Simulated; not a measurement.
Which YAML input does this script hand to the engine? (Python API)

Script `c2h5nse.py`:
```python
"""Single point of C2H5NSe in a Gaussian basis."""

import dft as az
from ase import Atoms
import numpy as np
import pandas as pd

BASIS_SET = "cc-pVDZ"
XC = "cam_b3lyp"

atoms = Atoms(["C", "C", "N", "Se", "H", "H", "H", "H", "H"], positions=[
    (0.5031, 0.8087, -0.6788),
    (-0.0817, -0.3838, -0.0374),
    (0.6236, -1.4292, 0.0232),
    (-1.7855, -0.383, 0.6906),
    (1.3649, 1.1924, -0.1716),
    (-0.3053, 1.6782, -0.6685),
    (0.7405, 0.6376, -1.7439),
    (0.3472, -2.2741, 0.4775),
    (-1.3183, 0.107, 2.092),
])
molecule = az.Crystal.molecule_from_ase(atoms)

calculation = (
    molecule.calculation()
    .basis(gaussian=BASIS_SET)
    .functional(XC)
    .forces()
)
outcome = calculation.run()
report = outcome.report

for key in ("converged", "free_energy_ev", "reference_energy_ev", "n_frozen", "n_occupied", "n_virtual"):
    print(f"{key:22s} {report[key]}")

state = report["mean_field"]["state"]
print(f"mean field: {state['energy']['hartree']:.7f} Ha, <S^2> = {abs(state['spin_squared']):.4f}, stability: {state.get('stability', {}).get('kind')}")

symbols = [site.symbol for site in molecule.cartesian_sites]
print("forces (eV/A)")
for symbol, f in zip(symbols, report["forces_ev_ang"]):
    print(f"  {symbol:2s} {f[0]:9.4f} {f[1]:9.4f} {f[2]:9.4f}")

charges = report["charge_distribution"]
table = pd.DataFrame({"atom": symbols, "mulliken": charges["mulliken_charges_e"], "lowdin": charges["lowdin_charges_e"]})
print(table.round(3).to_string())
print("dipole (e A):", np.round(charges["dipole_moment_e_ang"], 4) + 0.0)
```

Running `python c2h5nse.py` prints:
```text
converged              True
free_energy_ev         -68994.55213405829
reference_energy_ev    -68994.55213405829
n_frozen               0
n_occupied             [29, 29]
n_virtual              [65, 65]
mean field: -2535.5030247 Ha, <S^2> = 0.0000, stability: minimum
forces (eV/A)
  C    -2.7780    2.7917   -1.1950
  C     1.9897   -2.0080    0.2110
  N     1.8480    0.9421   -1.1707
  Se   -2.0678    0.7203    2.2826
  H     0.8952    0.0779    0.5106
  H     1.6468   -1.5444   -0.0869
  H     0.1156   -0.1553    0.2379
  H    -1.1961   -0.4218    0.5610
  H    -0.4533   -0.4025   -1.3506
  atom  mulliken  lowdin
0    C     0.040  -0.019
1    C    -0.216  -0.431
2    N    -0.092   0.177
3   Se    -0.019   0.255
4    H     0.054   0.015
5    H     0.037   0.031
6    H     0.060   0.029
7    H     0.083  -0.042
8    H     0.054  -0.014
dipole (e A): [0.0015 0.1135 0.1169]
```

`input.yaml`:
```yaml
crystal:
  periodic: [false, false, false]
  atoms:
    - { symbol: C, position_ang: [0.5031, 0.8087, -0.6788] }
    - { symbol: C, position_ang: [-0.0817, -0.3838, -0.0374] }
    - { symbol: "N", position_ang: [0.6236, -1.4292, 0.0232] }
    - { symbol: Se, position_ang: [-1.7855, -0.383, 0.6906] }
    - { symbol: H, position_ang: [1.3649, 1.1924, -0.1716] }
    - { symbol: H, position_ang: [-0.3053, 1.6782, -0.6685] }
    - { symbol: H, position_ang: [0.7405, 0.6376, -1.7439] }
    - { symbol: H, position_ang: [0.3472, -2.2741, 0.4775] }
    - { symbol: H, position_ang: [-1.3183, 0.107, 2.092] }
basis:
  gaussian: { orbitals: cc-pVDZ }
hamiltonian:
  xc: cam_b3lyp
output:
  forces: true
```

Launched from the shell:
```console
$ dft run input.yaml --threads 1 --pin off --max-ram 4096MiB --backend cpu --events-out ev --progress --plain --runs-dir out
Engine: dft, aarch64-unknown-linux-gnu
Functional definition: CAM-B3LYP
  parameter alpha = 0.19
  parameter beta = 0.46
  parameter omega = 0.33/bohr
  parameter ac = 0.81
  exchange = (1 - alpha - beta)*b88_x + beta*b88_x_sr(omega) + alpha*exact_x + beta*exact_x_lr(omega)
  correlation = (1 - ac)*vwn5_c + ac*lyp_c
942 factors; integrals over basis functions are off by at most 1.2e-3 eV
305 factors; integrals over basis functions are off by at most 6.2e-6 eV
mean field evaluation 1: about -68989.2850 eV, gradient 4.8e1 eV
mean field evaluation 2: about -68986.8612 eV, gradient 5.9e1 eV
mean field evaluation 4: about -68994.4428 eV, gradient 3.1e0 eV
mean field evaluation 8: about -68994.5518 eV, gradient 2.8e-1 eV
mean field evaluation 16: about -68994.5520 eV, gradient 6.3e-5 eV
mean field -68994.55202344 eV, -2535.5030206745 hartree, gradient 6.3e-5 eV, S^2 0.000000; 0 other end points of the search recorded, 0 dependent functions left out
the calculation of the forces begins
reference -68994.55213406 eV, -2535.5030247395 hartree; 29, 29 occupied and 65, 65 virtual orbitals, 942 factors
Total energy: -68994.55213406 eV, -2535.5030247395 hartree
Atom 0 at     0.503100     0.808700    -0.678800 Å, force    -2.777988     2.791733    -1.194975 eV/Å
Atom 1 at    -0.081700    -0.383800    -0.037400 Å, force     1.989668    -2.007977     0.210998 eV/Å
Atom 2 at     0.623600    -1.429200     0.023200 Å, force     1.847963     0.942085    -1.170661 eV/Å
Atom 3 at    -1.785500    -0.383000     0.690600 Å, force    -2.067832     0.720299     2.282630 eV/Å
Atom 4 at     1.364900     1.192400    -0.171600 Å, force     0.895219     0.077928     0.510557 eV/Å
Atom 5 at    -0.305300     1.678200    -0.668500 Å, force     1.646767    -1.544433    -0.086877 eV/Å
Atom 6 at     0.740500     0.637600    -1.743900 Å, force     0.115594    -0.155312     0.237851 eV/Å
Atom 7 at     0.347200    -2.274100     0.477500 Å, force    -1.196126    -0.421782     0.561034 eV/Å
Atom 8 at    -1.318300     0.107000     2.092000 Å, force    -0.453264    -0.402540    -1.350557 eV/Å
Dipole moment:     0.001485     0.113502     0.116916 e Å
```

Reading the output:
- Total energies depend on the basis set; only differences at equal settings carry meaning.
- The geometry is a force-field or estimated start, not a minimum of this method, and the basis set is short of its limit.
- The Löwdin charges here are taken after orthogonalising the functions within each atom; they differ from plain Löwdin charges, and their signs can be unphysical.
- Finished in 5.5 s on 1 thread of Arm Neoverse V2, on a shared host, peak memory 0.33 GiB.

(Lines on the test bed's own set-up are left out of the output.)
